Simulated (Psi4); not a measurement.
# C8H6BF3Se (SMILES CC#CB1C=CC=C(C(F)(F)F)[Se]1): MVS/LANL2DZ (density fitting, core potential, Cartesian functions)

What is the vertical ionisation energy of C8H6BF3Se at MVS/LANL2DZ (density fitting, core potential, Cartesian functions)? 

Program for the calculation: Psi4 1.11.

4 further runs of the same task are left out: 3 for a known fault of the program, 1 set aside as unsound or not needed.

## 1. Starting point

C8H6BF3Se has 19 atoms, charge 0, and is taken as a singlet. As SMILES, `CC#CB1C=CC=C(C(F)(F)F)[Se]1`. Geometry: a GFN2-xTB relaxation, a rough one for these elements and not checked as a minimum.

Some bond lengths: C1–C2 1.443 Å, C2–C3 1.209 Å, C3–B4 1.501 Å, B4–C5 1.523 Å, C5–C6 1.360 Å, C6–C7 1.419 Å, C7–C8 1.357 Å, C8–C9 1.497 Å, C9–F10 1.342 Å, C9–F11 1.348 Å, C9–F12 1.342 Å, B4–Se13 1.927 Å, C8–Se13 1.864 Å, C1–H14 1.090 Å, C1–H15 1.090 Å, C1–H16 1.090 Å. Some angles: C1–C2–C3 179.8°, C2–C3–B4 179.1°, C3–B4–C5 122.2°, C3–B4–Se13 118.5°, C5–B4–Se13 119.3°, B4–C5–C6 125.5°, C5–C6–C7 125.0°, C6–C7–C8 125.4°, C7–C8–C9 118.9°, C7–C8–Se13 126.5°.

## 2. Energy and forces at MVS/LANL2DZ (density fitting, core potential, Cartesian functions)

File c8h6bf3se.xyz:

```xyz
19
C8H6BF3Se
C     -4.691370     0.539980     0.007390
C     -3.265670     0.318170    -0.005360
C     -2.071410     0.132400    -0.011400
B     -0.592080    -0.120970    -0.016380
C     -0.009070    -1.527790    -0.007130
C      1.316260    -1.833670    -0.003080
C      2.371230    -0.884390    -0.009600
C      2.215590     0.463920    -0.031270
C      3.433200     1.334320     0.000980
F      4.453100     0.840000    -0.718430
F      3.908390     1.497310     1.251970
F      3.194080     2.567540    -0.470330
Se     0.600050     1.392940    -0.033100
H     -4.930800     1.477850    -0.493630
H     -5.044170     0.591640     1.037610
H     -5.204180    -0.277700    -0.499210
H     -0.692390    -2.369090    -0.000920
H      1.626540    -2.871230     0.006930
H      3.382720    -1.271230    -0.005040
```

File job.py:

```python
import psi4

psi4.set_memory(3300000000)
psi4.set_num_threads(1)
psi4.core.set_output_file('c8h6bf3se.out', False)

with open('c8h6bf3se.xyz') as f:
    atoms = ''.join(f.readlines()[2:])
geom = psi4.geometry('0 1\n' + atoms + '')

options = {'basis': 'LANL2DZ', 'reference': 'rks', 'scf_type': 'df'}
psi4.set_options(options)

e_tot = psi4.gradient('mvs')
print('gradient / Eh bohr^-1')
print(e_tot.np.round(6))
```

Started as:

```sh
$ python job.py
```

c8h6bf3se.out:

```text
[...]
    !!!  WARNING: ECP capability is in beta. Please check occupations closely.  !!!
[...]
  Running in c1 symmetry.
[...]
  Nuclear repulsion =  670.409814068914898
[...]
  Multiplicity = 1
[...]
  Nalpha       = 46
  Nbeta        = 46
[...]
    Number of basis functions: 128
[...]
   @DF-RKS iter   1:  -640.98330981199149   -4.72038e-01   8.14149e-03 DIIS/ADIIS
[...]
   @DF-RKS iter  16:  -641.70912746305180   -9.09495e-13   5.80284e-09 DIIS
[...]
    Orbital Energies [Eh]
    ---------------------
    Doubly Occupied:
       1A    -24.541973     2A    -24.541098     3A    -24.535968
       4A    -10.346311     5A    -10.122529     6A    -10.089308
       7A    -10.084402     8A    -10.069778     9A    -10.068344
      10A    -10.051552    11A    -10.033619    12A     -6.678364
      13A     -1.345895    14A     -1.243661    15A     -1.237316
      16A     -0.881000    17A     -0.802065    18A     -0.800125
      19A     -0.741517    20A     -0.708920    21A     -0.704885
      22A     -0.632169    23A     -0.598562    24A     -0.582009
      25A     -0.572726    26A     -0.543915    27A     -0.489104
      28A     -0.474241    29A     -0.450197    30A     -0.444089
      31A     -0.437752    32A     -0.432671    33A     -0.429784
      34A     -0.428080    35A     -0.410110    36A     -0.403088
[...]
  @DF-RKS Final Energy:  -641.70912746305180
   => Energetics <=
    Nuclear Repulsion Energy =            670.4098140689148977
    One-Electron Energy =               -2211.0793012968351832
    Two-Electron Energy =                 981.8474919313473492
    DFT Exchange-Correlation Energy =     -82.8871321664787786
    Empirical Dispersion Energy =           0.0000000000000000
    VV10 Nonlocal Energy =                  0.0000000000000000
    Total Energy =                       -641.7091274630518001
[...]
 Multipole Moments:
 ------------------------------------------------------------------------------------
     Multipole            Electronic (a.u.)      Nuclear  (a.u.)        Total (a.u.)
 ------------------------------------------------------------------------------------
 L = 1.  Multiply by 2.5417464519 to convert [e a0] to [Debye]
 Dipole X            :         -2.6378782            1.2210861           -1.4167920
 Dipole Y            :         52.1970160          -53.2079944           -1.0109783
 Dipole Z            :         -1.5654546            1.5513817           -0.0140729
 Magnitude           :                                                    1.7405674
[...]
  -Total Gradient:
     Atom            X                  Y                   Z
    ------   -----------------  -----------------  -----------------
       1       -0.003574425876     0.000800045048     0.000703913110
       2        0.049078251393    -0.007898751635    -0.000304612200
       3       -0.047627825644     0.003998226606     0.000513248956
       4        0.009642753213     0.017618621354    -0.000987277162
       5        0.010407864865    -0.003833443176     0.000167396965
       6       -0.012804069417     0.005945674185    -0.000454145384
       7       -0.004851954895     0.000240073146     0.000337815963
       8       -0.006496390238    -0.010623209534     0.000944221658
       9        0.008923603024     0.004184416401     0.000907183455
      10       -0.075674992477     0.039767198662     0.054953823680
      11       -0.033690524168    -0.010626123525    -0.094655560572
      12        0.017818682433    -0.093220103493     0.036348046742
[...]
```

The script printed:

```text
gradient / Eh bohr^-1
[[-3.5740e-03  8.0000e-04  7.0400e-04]
 [ 4.9078e-02 -7.8990e-03 -3.0500e-04]
 [-4.7628e-02  3.9980e-03  5.1300e-04]
 [ 9.6430e-03  1.7619e-02 -9.8700e-04]
 [ 1.0408e-02 -3.8330e-03  1.6700e-04]
 [-1.2804e-02  5.9460e-03 -4.5400e-04]
 [-4.8520e-03  2.4000e-04  3.3800e-04]
 [-6.4960e-03 -1.0623e-02  9.4400e-04]
 [ 8.9240e-03  4.1840e-03  9.0700e-04]
 [-7.5675e-02  3.9767e-02  5.4954e-02]
 [-3.3691e-02 -1.0626e-02 -9.4656e-02]
 [ 1.7819e-02 -9.3220e-02  3.6348e-02]
 [ 6.6090e-03 -1.5568e-02  9.5000e-05]
 [ 3.0260e-03 -2.7170e-03  1.0560e-03]
 [ 3.4170e-03 -5.2600e-04 -2.7660e-03]
 [ 3.7240e-03  1.5720e-03  9.9300e-04]
 [ 5.2490e-03  2.7130e-03  5.9000e-05]
 [-1.2680e-03  6.2000e-03 -2.2000e-05]
 [-5.8330e-03  1.3380e-03  4.8000e-04]]
```

Run time: 1.8 min. Hardware: 1 thread of Intel Xeon Platinum 8259CL at 2.50GHz (Skylake/Cascade Lake), shared host; peak memory 1.7 GiB.

## 3. The doublet cation at the same level

File input.json:

```json
{
  "schema_name": "qcschema_input",
  "schema_version": 1,
  "molecule": {
    "schema_name": "qcschema_molecule",
    "schema_version": 2,
    "symbols": ["C", "C", "C", "B", "C", "C", "C", "C", "C", "F", "F", "F", "Se", "H", "H", "H", "H", "H", "H"],
    "geometry": [-8.86540445, 1.02041431, 0.01396508, -6.17122191, 0.60125416, -0.01012893, -3.91439759, 0.25019974, -0.02154288, -1.11886904, -0.22860017, -0.03095371, -0.01713982, -2.88710468, -0.01347375, 2.48737091, -3.4651341, -0.00582036, 4.48097528, -1.67125489, -0.01814137, 4.1868583, 0.87668174, -0.05909174, 6.48780773, 2.52149936, 0.00185193, 8.41513941, 1.58736994, -1.35763594, 7.38578669, 2.82950582, 2.36588042, 6.03593642, 4.85194741, -0.88879489, 1.13393016, 2.63227511, -0.06254993, -9.31786158, 2.79273175, -0.93282551, -9.53209983, 1.11803756, 1.96079872, -9.8344749, -0.52477694, -0.94337018, -1.30842747, -4.47693126, -0.00173855, 3.07371513, -5.42583834, 0.0130958, 6.39241436, -2.40227654, -0.00952422],
    "molecular_charge": 1,
    "molecular_multiplicity": 2
  },
  "driver": "gradient",
  "model": {
    "method": "mvs",
    "basis": "LANL2DZ"
  },
  "keywords": {
    "reference": "uks",
    "scf_type": "df"
  }
}
```

Started as:

```sh
$ psi4 --qcschema input.json -n 1 --memory 3300MB
```

stdout:

```text
[...]
    !!!  WARNING: ECP capability is in beta. Please check occupations closely.  !!!
[...]
  Running in c1 symmetry.
[...]
  Nuclear repulsion =  670.409814213924733
[...]
  Multiplicity = 2
[...]
  Nalpha       = 46
  Nbeta        = 45
[...]
    Number of basis functions: 128
[...]
   @DF-UKS iter   1:  -640.68173646726711   -1.08550e-01   7.76636e-03 DIIS/ADIIS
[...]
   @DF-UKS iter  21:  -641.38406414884378   -2.12594e-11   9.71763e-09 DIIS
[...]
   @S^2 Observed:                7.804641023E-01
[...]
    Orbital Energies [Eh]
    ---------------------
    Alpha Occupied:
       1A    -24.676165     2A    -24.675489     3A    -24.671942
       4A    -10.489476     5A    -10.311048     6A    -10.282167
       7A    -10.273251     8A    -10.258346     9A    -10.244370
      10A    -10.227421    11A    -10.213246    12A     -6.865866
      13A     -1.482006    14A     -1.378497    15A     -1.372746
      16A     -1.067402    17A     -0.982164    18A     -0.979248
      19A     -0.930821    20A     -0.884199    21A     -0.871009
      22A     -0.791045    23A     -0.763344    24A     -0.721061
      25A     -0.716969    26A     -0.713901    27A     -0.664998
      28A     -0.643828    29A     -0.627295    30A     -0.603952
      31A     -0.585094    32A     -0.579207    33A     -0.577222
      34A     -0.573069    35A     -0.565379    36A     -0.556969
[...]
  @DF-UKS Final Energy:  -641.38406414884378
   => Energetics <=
    Nuclear Repulsion Energy =            670.4098142139247329
    One-Electron Energy =               -2196.0657067126294351
    Two-Electron Energy =                 966.8199253618723787
    DFT Exchange-Correlation Energy =     -82.5480970120113540
    Empirical Dispersion Energy =           0.0000000000000000
    VV10 Nonlocal Energy =                  0.0000000000000000
    Total Energy =                       -641.3840641488437768
[...]
 Multipole Moments:
 ------------------------------------------------------------------------------------
     Multipole            Electronic (a.u.)      Nuclear  (a.u.)        Total (a.u.)
 ------------------------------------------------------------------------------------
 L = 1.  Multiply by 2.5417464519 to convert [e a0] to [Debye]
 Dipole X            :         -4.9445825            1.2210862           -3.7234963
 Dipole Y            :         50.9872612          -53.2079944           -2.2207333
 Dipole Z            :         -1.5420047            1.5513816            0.0093769
 Magnitude           :                                                    4.3354549
[...]
  -Total Gradient:
     Atom            X                  Y                   Z
    ------   -----------------  -----------------  -----------------
       1       -0.018466039636     0.002759545008     0.007283531213
       2        0.088599774245    -0.014080372161    -0.001706873257
       3       -0.092306847131     0.010289975458     0.000467255275
       4        0.029223369905     0.016113519191    -0.000737231105
       5        0.018223287226     0.002021855934     0.000067191651
       6       -0.029914830679     0.006873878924    -0.000239636760
       7        0.003766705959     0.028747242475    -0.000049946733
       8        0.014733085928    -0.035949355443    -0.000477498937
       9       -0.012395254262    -0.011731566447     0.000994360167
      10       -0.070105981774     0.040736050003     0.053958721147
      11       -0.028929494949    -0.007330833338    -0.091968737426
      12        0.019990122935    -0.089521828656     0.035891413345
[...]
```

It took 2.9 min on 1 thread of Intel Xeon Platinum 8259CL at 2.50GHz (Skylake/Cascade Lake), shared host; peak memory 1.7 GiB.

## 4. Results

Level: MVS/LANL2DZ (density fitting, core potential, Cartesian functions).

| quantity | value |
| --- | --- |
| singlet C8H6BF3Se: total energy | -641.70913 Eh |
| singlet C8H6BF3Se: dipole moment | 4.42 D |
| singlet C8H6BF3Se: HOMO energy | -6.60 eV |
| singlet C8H6BF3Se: LUMO energy | -3.15 eV |
| singlet C8H6BF3Se: HOMO–LUMO gap | 3.45 eV |
| doublet cation: total energy | -641.38406 Eh |
| doublet cation: HOMO energy (highest over α and β) | -11.71 eV |
| doublet cation: LUMO energy (lowest over α and β) | -11.06 eV |
| doublet cation: ⟨S²⟩ | 0.780 |
| vertical ionisation energy (to the doublet cation) | 8.845 eV |

**Reading.** Removing an electron at fixed nuclei costs 8.85 eV (853 kJ/mol). The negative HOMO energy of the first species, 6.60 eV, lies 2.24 eV below that difference.
